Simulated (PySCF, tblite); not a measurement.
# C₄H₉ClGaN: geometry, infrared bands and NMR shifts

Aim: predict the infrared bands and NMR shifts of C₄H₉ClGaN (`C=[CH][Ga-]([NH3+])([Cl])[CH]=C`).

The runs use tblite 0.8.0 and PySCF 2.14.0, with density-fitted response routines of our own; the level of theory stands in each step. All values are computed, except where a source is named. Atoms count from 0, in the outputs and in this text.

**1. Starting geometry**

16 atoms, charge 0, multiplicity 1; geometry from: force field or distance geometry start.

Bonds of the start (Å): C0–C1 1.35, C1–Ga2 1.95, Ga2–N3 1.92, Ga2–Cl4 2.20, Ga2–C5 2.01, C5–C6 1.33, C0–H7 1.09, C0–H8 1.09, C1–H9 1.07, N3–H10 1.05, N3–H11 1.06, N3–H12 1.02, C5–H13 1.08, C6–H14 1.06, C6–H15 1.10.

**2. Optimising the geometry with GFN2-xTB**

What the job is given:

```
{"job": {"kind": "relax", "xc": "GFN2-xTB", "basis": "xTB"}, "charge": 0, "multiplicity": 1}
C      2.654000    -0.656000     0.364300
C      1.463000    -0.456200    -0.233500
Ga    -0.067800     0.373100     0.636300
N     -0.335600     2.206000     0.140900
Cl     0.059600     0.312300     2.829000
C     -1.792200    -0.538700     0.158300
C     -1.818100    -1.816800    -0.197100
H      2.862200    -0.353600     1.391800
H      3.440600    -1.138400    -0.221300
H      1.368300    -0.796700    -1.242900
H     -0.626300     2.228800    -0.866700
H     -1.190200     2.515200     0.677300
H      0.468800     2.806900     0.311300
H     -2.724500     0.006500     0.185000
H     -0.964200    -2.449200    -0.254300
H     -2.805100    -2.234300    -0.422300
```

On the command line:

```
$ OMP_NUM_THREADS=1 python probes_run.py task.json out
```

This one command runs all jobs of the session in turn.

The log of the run:

```text
step      E/eV     max force
  0    -592.17425    2.793
  1    -592.39588    2.074
  2    -592.53059    1.176
  3    -592.61685    0.615
  4    -592.67041    0.792
  5    -592.71099    0.627
  6    -592.73812    0.422
  7    -592.75649    0.320
  8    -592.76740    0.301
  9    -592.77334    0.222
 10    -592.77914    0.189
 11    -592.78501    0.149
 12    -592.78891    0.241
 13    -592.79277    0.257
 14    -592.79677    0.187
 15    -592.80083    0.158
 16    -592.80462    0.141
 17    -592.80806    0.165
 18    -592.81074    0.155
 19    -592.81238    0.087
 20    -592.81318    0.060
 21    -592.81377    0.078
 22    -592.81462    0.091
 23    -592.81593    0.090
 24    -592.81761    0.110
 25    -592.81930    0.110
 26    -592.82090    0.099
 27    -592.82251    0.096
 28    -592.82401    0.108
 29    -592.82501    0.077
 30    -592.82552    0.047
 31    -592.82588    0.045
 32    -592.82637    0.059
 33    -592.82698    0.075
 34    -592.82756    0.062
 35    -592.82802    0.057
 36    -592.82847    0.053
 37    -592.82898    0.054
 38    -592.82942    0.053
 39    -592.82968    0.046
 40    -592.82986    0.036
 41    -592.83007    0.043
 42    -592.83033    0.042
 43    -592.83057    0.034
 44    -592.83076    0.034
 45    -592.83096    0.036
 46    -592.83129    0.058
 47    -592.83186    0.078
 48    -592.83264    0.085
 49    -592.83347    0.079
 50    -592.83429    0.081
 51    -592.83521    0.072
 52    -592.83636    0.107
 53    -592.83764    0.121
 54    -592.83868    0.091
 55    -592.83932    0.060
 56    -592.83969    0.048
 57    -592.83995    0.066
 58    -592.84024    0.045
 59    -592.84043    0.026
 60    -592.84056    0.034
 61    -592.84076    0.033
 62    -592.84102    0.041
 63    -592.84137    0.057
 64    -592.84171    0.055
 65    -592.84198    0.040
 66    -592.84219    0.034
 67    -592.84235    0.033
 68    -592.84249    0.027
 69    -592.84262    0.029
 70    -592.84274    0.030
 71    -592.84286    0.041
 72    -592.84303    0.048
 73    -592.84323    0.033
 74    -592.84340    0.032
 75    -592.84352    0.029
 76    -592.84366    0.038
 77    -592.84389    0.049
 78    -592.84416    0.050
 79    -592.84438    0.046
 80    -592.84453    0.034
 81    -592.84467    0.032
 82    -592.84487    0.043
 83    -592.84515    0.051
 84    -592.84544    0.042
 85    -592.84559    0.039
 86    -592.84570    0.042
 87    -592.84582    0.036
 88    -592.84604    0.033
 89    -592.84618    0.028
 90    -592.84636    0.026
 91    -592.84651    0.025
 92    -592.84667    0.028
 93    -592.84683    0.032
 94    -592.84696    0.071
 95    -592.84704    0.024
 96    -592.84717    0.038
 97    -592.84725    0.036
 98    -592.84732    0.023
 99    -592.84740    0.026
100    -592.84753    0.043
101    -592.84763    0.043
102    -592.84774    0.030
103    -592.84784    0.031
104    -592.84794    0.031
105    -592.84802    0.025
106    -592.84806    0.014
107    -592.84808    0.009
```

The steps of the relaxation: (not every step is listed)

| step | energy from step 0 (eV) | largest force (eV/Å) |
| --- | --- | --- |
| 0 | 0.0000 | 2.7926 |
| 1 | -0.2216 | 2.0742 |
| 2 | -0.3563 | 1.1764 |
| 3 | -0.4426 | 0.6151 |
| 4 | -0.4962 | 0.7922 |
| 5 | -0.5367 | 0.6275 |
| 6 | -0.5639 | 0.4220 |
| 7 | -0.5822 | 0.3203 |
| 8 | -0.5931 | 0.3015 |
| 17 | -0.6338 | 0.1647 |
| 26 | -0.6467 | 0.0989 |
| 35 | -0.6538 | 0.0566 |
| 44 | -0.6565 | 0.0343 |
| 53 | -0.6634 | 0.1213 |
| 62 | -0.6668 | 0.0409 |
| 71 | -0.6686 | 0.0410 |
| 80 | -0.6703 | 0.0338 |
| 89 | -0.6719 | 0.0281 |
| 98 | -0.6731 | 0.0228 |
| 102 | -0.6735 | 0.0296 |
| 103 | -0.6736 | 0.0312 |
| 104 | -0.6737 | 0.0315 |
| 105 | -0.6738 | 0.0246 |
| 106 | -0.6738 | 0.0145 |
| 107 | -0.6738 | 0.0095 |

Distances of close pairs at the start and the end, largest changes first:

| bond | before (Å) | after (Å) | change (Å) |
| --- | --- | --- | --- |
| Ga2–N3 | 1.917 | 2.288 | +0.371 |
| Ga2–Cl4 | 2.197 | 2.111 | -0.086 |
| C1–Ga2 | 1.946 | 2.025 | +0.079 |
| N3–H11 | 1.055 | 1.018 | -0.038 |
| N3–H10 | 1.049 | 1.016 | -0.033 |
| C1–H9 | 1.069 | 1.089 | +0.019 |
| C0–C1 | 1.348 | 1.328 | -0.019 |
| C6–H14 | 1.064 | 1.082 | +0.018 |

The next job starts from the end point, and lists it.

**3. Vibrational analysis with GFN2-xTB**

What the job is given:

```
{"job": {"kind": "ir", "xc": "GFN2-xTB", "basis": "xTB"}, "charge": 0, "multiplicity": 1}
C      2.795218    -0.580135     0.417435
C      1.602381    -0.507747    -0.162044
Ga    -0.060718     0.019049     0.866339
N     -0.365580     2.117315     0.005413
Cl     0.204443     0.679218     2.854090
C     -1.898016    -0.700232     0.405602
C     -2.093859    -1.753234    -0.379497
H      2.921806    -0.366459     1.471630
H      3.698395    -0.853708    -0.115689
H      1.537945    -0.746018    -1.222588
H     -0.511354     2.149351    -0.999849
H     -1.171043     2.538618     0.463233
H      0.452888     2.677203     0.234068
H     -2.776611    -0.244604     0.868295
H     -1.266811    -2.262729    -0.856214
H     -3.076683    -2.156944    -0.594150
```

The log of the run:

```text
mode    cm-1     km/mol
  1      40.4      1.46
  2      42.0      3.18
  3      65.0      2.55
  4      73.6      0.66
  5      79.1      3.98
  6      94.4      1.03
  7      97.4      2.37
  8     122.7      5.43
  9     218.8      7.17
 10     238.6     22.91
 11     261.6     13.27
 12     335.8      1.46
 13     354.1     25.33
 14     366.1     99.62
 15     414.1     71.54
 16     418.2     53.33
 17     458.8     81.54
 18     507.7    108.12
 19     915.3     11.44
 20     918.1     15.93
 21     975.0     10.28
 22     979.1      8.75
 23    1035.6     21.03
 24    1036.0      3.32
 25    1191.3    263.59
 26    1236.0     30.78
 27    1241.1      9.08
 28    1403.4      1.42
 29    1407.6      0.38
 30    1489.6     43.08
 31    1494.7     40.52
 32    1627.9      4.88
 33    1632.9      8.34
 34    2914.7     67.68
 35    2953.9     64.96
 36    3017.5    118.84
 37    3018.0     48.28
 38    3037.4     45.70
 39    3045.1     45.71
 40    3364.2     49.52
 41    3383.2     10.01
 42    3402.7      6.06
```

Which atoms move in the most intense modes:

| cm⁻¹ | km/mol | atoms |
| --- | --- | --- |
| 366 | 99.6 | H10 32 %, H11 16 %, Cl4 12 % |
| 414 | 71.5 | C5 27 %, H15 20 %, H14 13 % |
| 459 | 81.5 | C1 30 %, C5 27 %, Ga2 16 % |
| 508 | 108.1 | C5 28 %, C1 25 %, Ga2 24 % |
| 1191 | 263.6 | H12 29 %, H11 28 %, H10 27 %, N3 16 % |
| 2915 | 67.7 | H13 92 % |
| 2954 | 65.0 | H9 91 % |
| 3018 | 118.8 | H8 65 %, H15 15 %, H7 13 % |

**4. Nuclear shieldings: PBE0/pcSseg-1**

The job, as its differences from that of step 3:

```diff
@@ -1,2 +1,2 @@
-{"job": {"kind": "ir", "xc": "GFN2-xTB", "basis": "xTB"}, "charge": 0, "multiplicity": 1}
+{"job": {"kind": "nmr", "xc": "PBE0", "basis": "pcSseg-1"}, "charge": 0, "multiplicity": 1}
 C      2.795218    -0.580135     0.417435
```

Level: GIAO PBE0/pcSseg-1 NMR shielding, non-relativistic, gas phase.

The log of the run:

```text
coarse grid: 61824 points
cycle   1  E = -2596.6402814689  dE = -1.455e-01  |g| = 1.067e+00  |ddm| = 3.666e+00
cycle   2  E = -2596.5815917783  dE =  5.869e-02  |g| = 1.253e+00  |ddm| = 1.351e+00
cycle   3  E = -2596.7708893848  dE = -1.893e-01  |g| = 8.636e-02  |ddm| = 8.218e-01
cycle   4  E = -2596.7717396388  dE = -8.503e-04  |g| = 3.254e-02  |ddm| = 1.010e-01
cycle   5  E = -2596.7719620903  dE = -2.225e-04  |g| = 5.695e-03  |ddm| = 3.305e-02
cycle   6  E = -2596.7719675667  dE = -5.476e-06  |g| = 3.362e-03  |ddm| = 7.005e-03
cycle   7  E = -2596.7719702355  dE = -2.669e-06  |g| = 7.872e-04  |ddm| = 2.892e-03
final grid: 129208 points
cycle   8  E = -2596.7720026141  dE =  2.082e-07  |g| = 1.263e-03  |ddm| = 2.137e-03
cycle   9  E = -2596.7720017632  dE =  8.509e-07  |g| = 2.203e-03  |ddm| = 2.676e-03
cycle  10  E = -2596.7720030379  dE = -1.275e-06  |g| = 1.340e-04  |ddm| = 1.676e-03
cycle  11  E = -2596.7720030422  dE = -4.384e-09  |g| = 1.678e-05  |ddm| = 1.192e-04
cycle  12  E = -2596.7720030423  dE = -4.229e-11  |g| = 3.697e-06  |ddm| = 1.381e-05
converged SCF energy = -2596.7720030423

GIAO shielding tensors (ppm)
atom      isotropic    diamagn.    paramagn.     s11        s22        s33       span
  0 C       41.913     253.980    -212.067    -85.867     47.843    163.763    249.630
  1 C       37.475     260.573    -223.098    -83.052     22.491    172.987    256.039
  2 Ga    1466.661    2639.211   -1172.550   1267.932   1561.161   1570.891    302.960
  3 N      228.345     316.867     -88.522    222.684    225.848    236.503     13.819
  4 Cl    1019.983    1150.506    -130.522    917.855   1033.206   1108.888    191.032
  5 C       31.775     260.220    -228.445    -88.654     18.727    165.253    253.907
  6 C       45.040     255.252    -210.212    -80.358     55.137    160.342    240.700
  7 H       25.268      31.183      -5.915     21.712     23.105     30.988      9.276
  8 H       24.975      28.954      -3.979     21.833     24.233     28.857      7.024
  9 H       24.784      33.851      -9.067     21.864     24.579     27.909      6.046
 10 H       30.109      31.141      -1.032     23.891     25.681     40.755     16.864
 11 H       29.868      29.783       0.085     23.927     26.768     38.909     14.982
 12 H       30.022      29.987       0.035     24.105     27.092     38.871     14.766
 13 H       24.860      31.080      -6.220     21.158     24.545     28.877      7.719
 14 H       25.553      33.313      -7.760     21.843     23.810     31.006      9.163
 15 H       25.106      28.423      -3.317     21.874     24.184     29.259      7.385
```

Wall time 63 s (1 thread of Arm Neoverse N1, shared host); peak memory 1 GiB.

The references, computed at this level on geometries of the same kind, shield at (ppm): 1H TMS 31.72, 13C TMS 186.9, 15N NH3 267.7, 35Cl HCl 950. Their shielding less the atom's gives the shift. The references are single molecules in the gas phase, so shifts against H2O, NH3, PH3, H3PO4 or CFCl3 are not on the usual liquid scales and can be off by tens of ppm. Atoms listed in one row are averaged.

| atoms | environment | σ (ppm) | δ (ppm) |
| --- | --- | --- | --- |
| C1, C5 | alkene CH | 34.6 | 152.3 |
| C0, C6 | terminal =CH2 carbon | 43.5 | 143.4 |
| H9, H13 | hydrogen on an alkene CH | 24.82 | 6.90 |
| H8, H15 | hydrogen on a terminal =CH2 carbon | 25.04 | 6.68 |
| H7, H14 | hydrogen on a terminal =CH2 carbon | 25.41 | 6.31 |
| H10, H11, H12 | hydrogen on a donor nitrogen of a Lewis adduct | 30.00 | 1.72 |
| Ga2 | Ga bonded to 2 C, Cl, N | 1467 | – |
| N3 | donor nitrogen of a Lewis adduct | 228.3 | 39.4 |
| Cl4 | chlorine bonded to Ga | 1020 | -70 |

Charges from the same density, by scheme (e):

| atoms | Mulliken | IAO | Hirshfeld | ESP fit |
| --- | --- | --- | --- | --- |
| C0, C6 | -0.15 | -0.28 | -0.11 | -0.37 |
| C1, C5 | -0.58 | -0.42 | -0.18 | -0.29 |
| Ga2 | 1.13 | 0.69 | 0.38 | 0.61 |
| N3 | -0.49 | -0.60 | -0.18 | -0.90 |
| Cl4 | -0.46 | -0.37 | -0.25 | -0.35 |

Mayer bond orders: C0–C1 1.97, C1–Ga2 0.75, Ga2–N3 0.28, Ga2–Cl4 0.83, Ga2–C5 0.76, C5–C6 1.97.

**5. Outcome**

```
                                                               quantity                       value
                              strongest single infrared mode (GFN2-xTB)       1191 cm⁻¹, 264 km/mol
                                           zero-point energy (GFN2-xTB)               72.8 kcal/mol
13C shifts against TMS (PBE0/pcSseg-1, means over atoms taken as alike)            152.3, 143.4 ppm
 1H shifts against TMS (PBE0/pcSseg-1, means over atoms taken as alike)  6.90, 6.68, 6.31, 1.72 ppm
                                 15N shifts against NH3 (PBE0/pcSseg-1)                    39.4 ppm
                                35Cl shifts against HCl (PBE0/pcSseg-1)                     -70 ppm
                                       shieldings of Ga (PBE0/pcSseg-1)              Ga2 1466.7 ppm
```

**Reading.** Relaxing lowered the energy by 0.674 eV in 107 steps; the close pair that moved most is Ga2–N3, from 1.917 to 2.288 Å. No mode is imaginary among the 42: a minimum at this level. The strongest single mode, at 1191 cm⁻¹, moves mainly H12, H11 and H10. GFN2-xTB is a fitted tight-binding method: band positions and strengths are rough. Its intensities can rank the bands wrongly. The most deshielded carbon is C1, C5 (mean) (alkene CH), at 152.3 ppm: the olefinic region. The most deshielded hydrogen is H9, H13 (mean) (hydrogen on an alkene CH), at 6.90 ppm: olefinic region. At PBE0/pcSseg-1: The widest tensor belongs to Ga2: span 303 ppm, with a paramagnetic part of -1173 ppm. Spin-orbit coupling is left out, which matters for shieldings and couplings at and beside the heavy atoms.
